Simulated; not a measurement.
# C₆H₉NO: geometry at several levels

Aim: geometry at several levels, for C₆H₉NO, with the cost of each level.

Method: the levels named in each step.

### 1 The system as given

Bond lengths (14 of 17 bonds, heavy atoms first): N1–C2 1.361 Å, C2–C3 1.352 Å, C3–C4 1.443 Å, C4–O5 1.218 Å, C4–C6 1.522 Å, C6–C7 1.522 Å, C2–C8 1.500 Å, C7–C8 1.525 Å, N1–H9 1.006 Å, N1–H10 1.005 Å, C3–H11 1.081 Å, C6–H12 1.091 Å, C6–H13 1.095 Å, C7–H14 1.092 Å. Angles (14 of 30 angles, heavy atoms first): N1–C2–C3 122.2°, N1–C2–C8 116.2°, C3–C2–C8 121.6°, C2–C3–C4 123.7°, C3–C4–O5 123.0°, C3–C4–C6 115.7°, O5–C4–C6 121.2°, C4–C6–C7 111.8°, C6–C7–C8 109.6°, C2–C8–C7 110.2°, C2–N1–H9 118.5°, C2–N1–H10 119.5°, C2–C3–H11 120.1°, C4–C3–H11 116.2°.

As a file:

```xyz
17

N     2.4997   -0.6574    0.2089
C     1.1725   -0.4176    0.0288
C     0.6409    0.8193    0.1473
C    -0.7620    1.1071   -0.0272
O    -1.2250    2.2305    0.0588
C    -1.6434   -0.0850   -0.3716
C    -1.1069   -1.3764    0.2292
C     0.3175   -1.6151   -0.2612
H     3.1269    0.1272    0.2573
H     2.8874   -1.5380   -0.0804
H     1.2772    1.6634    0.3728
H    -2.6589    0.1222   -0.0317
H    -1.6693   -0.1635   -1.4630
H    -1.1040   -1.2952    1.3182
H    -1.7455   -2.2182   -0.0461
H     0.7482   -2.4995    0.2145
H     0.3064   -1.7877   -1.3430
```

### 2 A rough first relaxation, PBE-D4/def2-SVP

input.yaml reads:

```yaml
crystal:
  periodic: [false, false, false]
  atoms:
    - { symbol: "N", position_ang: [2.4997, -0.65736, 0.20893] }
    - { symbol: C, position_ang: [1.17255, -0.41763, 0.02881] }
    - { symbol: C, position_ang: [0.64087, 0.81931, 0.14726] }
    - { symbol: C, position_ang: [-0.76204, 1.1071, -0.02719] }
    - { symbol: O, position_ang: [-1.22502, 2.2305, 0.05883] }
    - { symbol: C, position_ang: [-1.64336, -0.085, -0.3716] }
    - { symbol: C, position_ang: [-1.10687, -1.37644, 0.22918] }
    - { symbol: C, position_ang: [0.31751, -1.61507, -0.26125] }
    - { symbol: H, position_ang: [3.12688, 0.12721, 0.25729] }
    - { symbol: H, position_ang: [2.88743, -1.538, -0.08035] }
    - { symbol: H, position_ang: [1.27721, 1.66338, 0.37281] }
    - { symbol: H, position_ang: [-2.65885, 0.12217, -0.03167] }
    - { symbol: H, position_ang: [-1.66934, -0.16348, -1.46299] }
    - { symbol: H, position_ang: [-1.104, -1.29516, 1.31821] }
    - { symbol: H, position_ang: [-1.74546, -2.21825, -0.04613] }
    - { symbol: H, position_ang: [0.74825, -2.49953, 0.21451] }
    - { symbol: H, position_ang: [0.30643, -1.78775, -1.34299] }
basis:
  gaussian: { orbitals: def2-SVP }
hamiltonian:
  xc: pbe
  dispersion: d4
relax:
  f_tol: 0.03
  max_steps: 200
```

Command:

```bash
$ dft run input.yaml --threads 4 --pin off --max-ram 10240MiB --backend cpu --events-out ev --progress --plain --runs-dir out
```

Log, cut to the lines that bear on the results:

```text
Warning: RAYON_NUM_THREADS=4 ignored (pool sized by the plan → 4); use --threads N
[...]
Functional definition: PBE
[...]
1785 factors; their error is unknown
[...]
mean field -9886.42477980 eV, -363.3194093983 hartree, gradient 2.6e-5 eV, S^2 0.000000; 0 other end points of the search recorded, 0 dependent functions left out
[...]
reference -9886.42481468 eV, -363.3194106801 hartree; 30, 30 occupied and 127, 127 virtual orbitals, 1785 factors
relax step   1: F+E_penalty+E_count = -9886.85468783 eV  Δ(F+E_penalty+E_count) = +0.000e0 eV  max|allowed force component| = 1.206e0 eV/Å  Δτ_max = 0.0000 Å  (33 SCF iters, accepted)
[...]
relax step   5: F+E_penalty+E_count = -9886.96431454 eV  Δ(F+E_penalty+E_count) = -8.517e-4 eV  max|allowed force component| = 1.198e-1 eV/Å  Δτ_max = 0.0209 Å  (34 SCF iters, accepted)
[...]
relax step   6: F+E_penalty+E_count = -9886.96515483 eV  Δ(F+E_penalty+E_count) = -8.403e-4 eV  max|allowed force component| = 2.950e-2 eV/Å  Δτ_max = 0.0074 Å  (33 SCF iters, accepted)
1785 factors; their error is unknown
[...]
mean field -9886.54102194 eV, -363.3236812179 hartree, gradient 2.6e-5 eV, S^2 0.000000; 1 other end points of the search recorded, 0 dependent functions left out
[...]
reference -9886.54105703 eV, -363.3236825076 hartree; 30, 30 occupied and 127, 127 virtual orbitals, 1785 factors
Total energy: -9886.96518993 eV, -363.3392691042 hartree
Atom 0 at     2.527693    -0.658387     0.178756 Å, force     0.012203    -0.006516    -0.029496 eV/Å
Atom 1 at     1.193149    -0.408142     0.038709 Å, force     0.002921    -0.012633    -0.002576 eV/Å
Atom 2 at     0.649007     0.852755     0.144234 Å, force    -0.011121     0.005917     0.009329 eV/Å
Atom 3 at    -0.773303     1.127447    -0.025736 Å, force     0.000259     0.001656    -0.006685 eV/Å
Atom 4 at    -1.249321     2.262104     0.057953 Å, force     0.000842    -0.003269    -0.002781 eV/Å
Atom 5 at    -1.665480    -0.078016    -0.356497 Å, force    -0.010188     0.013168     0.012520 eV/Å
Atom 6 at    -1.121360    -1.392918     0.202204 Å, force    -0.001772    -0.003077     0.003127 eV/Å
Atom 7 at     0.326006    -1.614252    -0.243948 Å, force     0.007350    -0.008668     0.011394 eV/Å
Atom 8 at     3.192819     0.112456     0.219028 Å, force    -0.007481     0.003040     0.009593 eV/Å
Atom 9 at     2.899846    -1.584146    -0.021940 Å, force     0.002637     0.009055     0.009809 eV/Å
Atom 10 at     1.288136     1.726037     0.352638 Å, force     0.003185    -0.001192    -0.000545 eV/Å
Atom 11 at    -2.683466     0.151592     0.015361 Å, force     0.000819    -0.000733    -0.004034 eV/Å
Atom 12 at    -1.742096    -0.136772    -1.466532 Å, force     0.002353     0.003483    -0.005165 eV/Å
Atom 13 at    -1.153757    -1.362403     1.312863 Å, force    -0.000470     0.000154    -0.000525 eV/Å
Atom 14 at    -1.749892    -2.251498    -0.112183 Å, force     0.000124    -0.000426     0.001691 eV/Å
Atom 15 at     0.763662    -2.506099     0.255095 Å, force    -0.006262    -0.004647    -0.001021 eV/Å
Atom 16 at     0.360248    -1.823758    -1.338345 Å, force     0.004601     0.004688    -0.004633 eV/Å
Dipole moment:     0.825884    -0.962086    -0.114261 e Å
```

Wall time 8.3 s (4 threads of Intel Xeon 6975P-C (Granite Rapids), shared host); peak memory 0.24 GiB.

Relaxation path:

```csv
step,E - E(step 1) (eV),largest force component (eV/Å)
1,0.0000,1.2063
2,-0.0996,0.1962
3,-0.1086,0.1262
4,-0.1088,0.1801
5,-0.1096,0.1198
6,-0.1105,0.0295
```

Step 1 is the start.

Before: Bond lengths (14 of 17 bonds, heavy atoms first): N1–C2 1.361 Å, C2–C3 1.352 Å, C3–C4 1.443 Å, C4–O5 1.218 Å, C4–C6 1.522 Å, C6–C7 1.522 Å, C2–C8 1.500 Å, C7–C8 1.525 Å, N1–H9 1.006 Å, N1–H10 1.005 Å, C3–H11 1.081 Å, C6–H12 1.091 Å, C6–H13 1.095 Å, C7–H14 1.092 Å. Angles (14 of 30 angles, heavy atoms first): N1–C2–C3 122.2°, N1–C2–C8 116.2°, C3–C2–C8 121.6°, C2–C3–C4 123.7°, C3–C4–O5 123.0°, C3–C4–C6 115.7°, O5–C4–C6 121.2°, C4–C6–C7 111.8°, C6–C7–C8 109.6°, C2–C8–C7 110.2°, C2–N1–H9 118.5°, C2–N1–H10 119.5°, C2–C3–H11 120.1°, C4–C3–H11 116.2°.

After: Bond lengths (14 of 17 bonds, heavy atoms first): N1–C2 1.365 Å, C2–C3 1.377 Å, C3–C4 1.459 Å, C4–O5 1.233 Å, C4–C6 1.536 Å, C6–C7 1.529 Å, C2–C8 1.512 Å, C7–C8 1.531 Å, N1–H9 1.019 Å, N1–H10 1.018 Å, C3–H11 1.102 Å, C6–H12 1.108 Å, C6–H13 1.114 Å, C7–H14 1.112 Å. Angles (14 of 30 angles, heavy atoms first): N1–C2–C3 123.1°, N1–C2–C8 115.7°, C3–C2–C8 121.2°, C2–C3–C4 123.3°, C3–C4–O5 122.8°, C3–C4–C6 116.3°, O5–C4–C6 120.8°, C4–C6–C7 112.9°, C6–C7–C8 110.8°, C2–C8–C7 111.9°, C2–N1–H9 120.2°, C2–N1–H10 120.3°, C2–C3–H11 120.7°, C4–C3–H11 116.0°.

### 3 Relaxation, HF/STO-3G

input.yaml reads:

```yaml
crystal:
  periodic: [false, false, false]
  atoms:
    - { symbol: "N", position_ang: [2.52769289, -0.65838701, 0.1787562] }
    - { symbol: C, position_ang: [1.19314899, -0.40814241, 0.03870904] }
    - { symbol: C, position_ang: [0.64900709, 0.85275487, 0.1442339] }
    - { symbol: C, position_ang: [-0.77330336, 1.12744657, -0.02573648] }
    - { symbol: O, position_ang: [-1.24932101, 2.26210444, 0.05795306] }
    - { symbol: C, position_ang: [-1.66547984, -0.0780157, -0.3564971] }
    - { symbol: C, position_ang: [-1.12136034, -1.39291755, 0.2022045] }
    - { symbol: C, position_ang: [0.3260057, -1.61425247, -0.24394832] }
    - { symbol: H, position_ang: [3.19281927, 0.11245617, 0.21902839] }
    - { symbol: H, position_ang: [2.89984585, -1.584146, -0.02193999] }
    - { symbol: H, position_ang: [1.28813621, 1.72603694, 0.35263757] }
    - { symbol: H, position_ang: [-2.68346583, 0.15159207, 0.01536122] }
    - { symbol: H, position_ang: [-1.74209559, -0.13677179, -1.46653178] }
    - { symbol: H, position_ang: [-1.1537573, -1.36240347, 1.31286305] }
    - { symbol: H, position_ang: [-1.74989235, -2.25149785, -0.11218348] }
    - { symbol: H, position_ang: [0.763662, -2.50609886, 0.25509484] }
    - { symbol: H, position_ang: [0.36024762, -1.82375794, -1.33834463] }
basis:
  gaussian: { orbitals: STO-3G }
hamiltonian:
  xc: hf
relax:
  f_tol: 0.004
  max_steps: 150
```

Command:

```bash
$ dft run input.yaml --threads 4 --pin off --max-ram 10240MiB --backend cpu --events-out ev --progress --plain --runs-dir out
```

Log, cut to the lines that bear on the results:

```text
Warning: RAYON_NUM_THREADS=4 ignored (pool sized by the plan → 4); use --threads N
[...]
Functional definition: HF
[...]
768 factors; integrals over basis functions are off by at most 1.4e-5 eV
[...]
mean field -9720.60283533 eV, -357.2255653372 hartree, gradient 1.1e-5 eV, S^2 0.000000; 0 other end points of the search recorded, 0 dependent functions left out
[...]
reference -9720.60283533 eV, -357.2255653372 hartree; 30, 30 occupied and 19, 19 virtual orbitals, 768 factors
relax step   1: F+E_penalty+E_count = -9720.60283533 eV  Δ(F+E_penalty+E_count) = +0.000e0 eV  max|allowed force component| = 3.750e0 eV/Å  Δτ_max = 0.0000 Å  (40 SCF iters, accepted)
[...]
relax step   4: F+E_penalty+E_count = -9720.82905590 eV  Δ(F+E_penalty+E_count) = +7.664e-2 eV  max|allowed force component| = 2.472e0 eV/Å  Δτ_max = 0.1944 Å  (35 SCF iters, rejected (line search))
[...]
Atom 7 at     0.315639    -1.637376    -0.182889 Å, force     0.001061     0.001651    -0.000961 eV/Å
Atom 8 at     3.153455     0.141964     0.159079 Å, force     0.001225     0.000717     0.000406 eV/Å
Atom 9 at     2.904219    -1.427390    -0.340273 Å, force    -0.000340    -0.002767    -0.001029 eV/Å
Atom 10 at     1.330961     1.664115     0.359768 Å, force     0.001166     0.000171    -0.000753 eV/Å
Atom 11 at    -2.692901     0.123458    -0.107246 Å, force     0.000365    -0.000289    -0.000318 eV/Å
Atom 12 at    -1.656145    -0.154404    -1.497959 Å, force    -0.000389    -0.001028     0.000305 eV/Å
Atom 13 at    -1.230884    -1.329542     1.293019 Å, force     0.000436     0.000200    -0.000130 eV/Å
Atom 14 at    -1.769171    -2.221613    -0.120842 Å, force    -0.000073    -0.000264     0.000456 eV/Å
Atom 15 at     0.717890    -2.475952     0.382264 Å, force     0.000002     0.000097    -0.000387 eV/Å
Atom 16 at     0.377971    -1.898993    -1.240018 Å, force    -0.000674    -0.000551     0.000204 eV/Å
Dipole moment:     0.289570    -0.508101    -0.340213 e Å
```

Run time: 6.6 s. Hardware: 4 threads of Intel Xeon 6975P-C (Granite Rapids), shared host; peak memory 0.14 GiB.

The steps of the relaxation:

| step | E - E(step 1) (eV) | largest force component (eV/Å) |
| --- | --- | --- |
| 1 | 0.0000 | 3.7496 |
| 2 | -0.2520 | 0.7330 |
| 3 | -0.3029 | 0.5395 |
| 4 | -0.2262 | 2.4716 |
| 5 | -0.3647 | 0.3230 |
| 6 | -0.3726 | 0.3496 |
| 7 | -0.3797 | 0.1248 |
| 8 | -0.3809 | 0.0756 |
| 9 | -0.3814 | 0.0250 |
| 10 | -0.3815 | 0.0384 |
| 11 | -0.3816 | 0.0145 |
| 12 | -0.3816 | 0.0107 |
| 13 | -0.3817 | 0.0054 |
| 14 | -0.3817 | 0.0030 |

Step 1 is the start. Step 4 was tried and not accepted.

Before: Bond lengths (14 of 17 bonds, heavy atoms first): N1–C2 1.365 Å, C2–C3 1.377 Å, C3–C4 1.459 Å, C4–O5 1.233 Å, C4–C6 1.536 Å, C6–C7 1.529 Å, C2–C8 1.512 Å, C7–C8 1.531 Å, N1–H9 1.019 Å, N1–H10 1.018 Å, C3–H11 1.102 Å, C6–H12 1.108 Å, C6–H13 1.114 Å, C7–H14 1.112 Å. Angles (14 of 30 angles, heavy atoms first): N1–C2–C3 123.1°, N1–C2–C8 115.7°, C3–C2–C8 121.2°, C2–C3–C4 123.3°, C3–C4–O5 122.8°, C3–C4–C6 116.3°, O5–C4–C6 120.8°, C4–C6–C7 112.9°, C6–C7–C8 110.8°, C2–C8–C7 111.9°, C2–N1–H9 120.2°, C2–N1–H10 120.3°, C2–C3–H11 120.7°, C4–C3–H11 116.0°.

After: Bond lengths (14 of 17 bonds, heavy atoms first): N1–C2 1.438 Å, C2–C3 1.323 Å, C3–C4 1.502 Å, C4–O5 1.224 Å, C4–C6 1.548 Å, C6–C7 1.541 Å, C2–C8 1.531 Å, C7–C8 1.542 Å, N1–H9 1.028 Å, N1–H10 1.029 Å, C3–H11 1.081 Å, C6–H12 1.087 Å, C6–H13 1.090 Å, C7–H14 1.088 Å. Angles (14 of 30 angles, heavy atoms first): N1–C2–C3 122.7°, N1–C2–C8 114.3°, C3–C2–C8 122.9°, C2–C3–C4 123.1°, C3–C4–O5 122.4°, C3–C4–C6 115.6°, O5–C4–C6 121.9°, C4–C6–C7 111.1°, C6–C7–C8 110.7°, C2–C8–C7 111.5°, C2–N1–H9 111.0°, C2–N1–H10 110.9°, C2–C3–H11 120.7°, C4–C3–H11 116.2°.

### 4 Relaxation, HF/6-31G*

Changes to input.yaml since step 3:

```diff
@@ -21,3 +21,3 @@
 basis:
-  gaussian: { orbitals: STO-3G }
+  gaussian: { orbitals: "6-31G*" }
 hamiltonian:
```

Command:

```bash
$ dft run input.yaml --threads 4 --pin off --max-ram 10240MiB --backend cpu --events-out ev --progress --plain --runs-dir out
```

Log, cut to the lines that bear on the results:

```text
Warning: RAYON_NUM_THREADS=4 ignored (pool sized by the plan → 4); use --threads N
[...]
[... 1 set-up line as earlier in the session ...]
[...]
1596 factors; integrals over basis functions are off by at most 4.0e-4 eV
[...]
mean field -9843.82037124 eV, -361.7537262620 hartree, gradient 2.1e-5 eV, S^2 0.000000; 0 other end points of the search recorded, 0 dependent functions left out
[...]
reference -9843.82037124 eV, -361.7537262620 hartree; 30, 30 occupied and 108, 108 virtual orbitals, 1596 factors
relax step   1: F+E_penalty+E_count = -9843.82037124 eV  Δ(F+E_penalty+E_count) = +0.000e0 eV  max|allowed force component| = 2.647e0 eV/Å  Δτ_max = 0.0000 Å  (42 SCF iters, accepted)
[...]
relax step   4: F+E_penalty+E_count = -9844.02463376 eV  Δ(F+E_penalty+E_count) = -9.103e-4 eV  max|allowed force component| = 1.779e-1 eV/Å  Δτ_max = 0.0114 Å  (37 SCF iters, accepted)
[...]
Atom 7 at     0.325398    -1.615164    -0.207148 Å, force     0.000084    -0.000243     0.000610 eV/Å
Atom 8 at     3.143507     0.108697     0.159455 Å, force     0.000347    -0.000104     0.000184 eV/Å
Atom 9 at     2.871456    -1.505117    -0.165781 Å, force     0.000148     0.000024    -0.000225 eV/Å
Atom 10 at     1.287839     1.684329     0.359558 Å, force    -0.000254     0.000076     0.000216 eV/Å
Atom 11 at    -2.657245     0.146111    -0.025411 Å, force     0.000057    -0.000074     0.000158 eV/Å
Atom 12 at    -1.695588    -0.127463    -1.458257 Å, force    -0.000179     0.000062    -0.000014 eV/Å
Atom 13 at    -1.194440    -1.365434     1.282414 Å, force     0.000191     0.000033    -0.000072 eV/Å
Atom 14 at    -1.739919    -2.220052    -0.138244 Å, force     0.000129    -0.000034     0.000040 eV/Å
Atom 15 at     0.740754    -2.463654     0.328232 Å, force     0.000017    -0.000170    -0.000194 eV/Å
Atom 16 at     0.389905    -1.850855    -1.268680 Å, force    -0.000165     0.000329    -0.000002 eV/Å
Dipole moment:     0.639080    -0.998343    -0.263029 e Å
```

Run time: 17 s. Hardware: 4 threads of Intel Xeon 6975P-C (Granite Rapids), shared host; peak memory 0.42 GiB.

The steps of the relaxation:

```
step  energy from step 1 (eV)  largest force component (eV/Å)
   1                   0.0000                          2.6470
   2                  -0.1935                          0.4123
   3                  -0.2034                          0.1461
   4                  -0.2043                          0.1779
   5                  -0.2060                          0.2977
   6                  -0.1970                          0.1767
   7                  -0.2108                          0.1148
   8                  -0.2108                          0.1602
   9                  -0.2116                          0.0187
  10                  -0.2117                          0.0143
  11                  -0.2118                          0.0175
  12                  -0.2118                          0.0043
  13                  -0.2118                          0.0127
  14                  -0.2118                          0.0011
```

Step 1 is the start. Steps 6, 8, 13 were tried and not accepted.

Before: Bond lengths (14 of 17 bonds, heavy atoms first): N1–C2 1.365 Å, C2–C3 1.377 Å, C3–C4 1.459 Å, C4–O5 1.233 Å, C4–C6 1.536 Å, C6–C7 1.529 Å, C2–C8 1.512 Å, C7–C8 1.531 Å, N1–H9 1.019 Å, N1–H10 1.018 Å, C3–H11 1.102 Å, C6–H12 1.108 Å, C6–H13 1.114 Å, C7–H14 1.112 Å. Angles (14 of 30 angles, heavy atoms first): N1–C2–C3 123.1°, N1–C2–C8 115.7°, C3–C2–C8 121.2°, C2–C3–C4 123.3°, C3–C4–O5 122.8°, C3–C4–C6 116.3°, O5–C4–C6 120.8°, C4–C6–C7 112.9°, C6–C7–C8 110.8°, C2–C8–C7 111.9°, C2–N1–H9 120.2°, C2–N1–H10 120.3°, C2–C3–H11 120.7°, C4–C3–H11 116.0°.

After: Bond lengths (14 of 17 bonds, heavy atoms first): N1–C2 1.370 Å, C2–C3 1.342 Å, C3–C4 1.463 Å, C4–O5 1.200 Å, C4–C6 1.520 Å, C6–C7 1.526 Å, C2–C8 1.510 Å, C7–C8 1.527 Å, N1–H9 0.996 Å, N1–H10 0.995 Å, C3–H11 1.076 Å, C6–H12 1.083 Å, C6–H13 1.089 Å, C7–H14 1.086 Å. Angles (14 of 30 angles, heavy atoms first): N1–C2–C3 123.0°, N1–C2–C8 114.9°, C3–C2–C8 122.2°, C2–C3–C4 122.7°, C3–C4–O5 122.2°, C3–C4–C6 117.0°, O5–C4–C6 120.8°, C4–C6–C7 112.2°, C6–C7–C8 110.9°, C2–C8–C7 111.9°, C2–N1–H9 117.2°, C2–N1–H10 117.5°, C2–C3–H11 121.0°, C4–C3–H11 116.2°.

(Continued in part 2 of 2.)
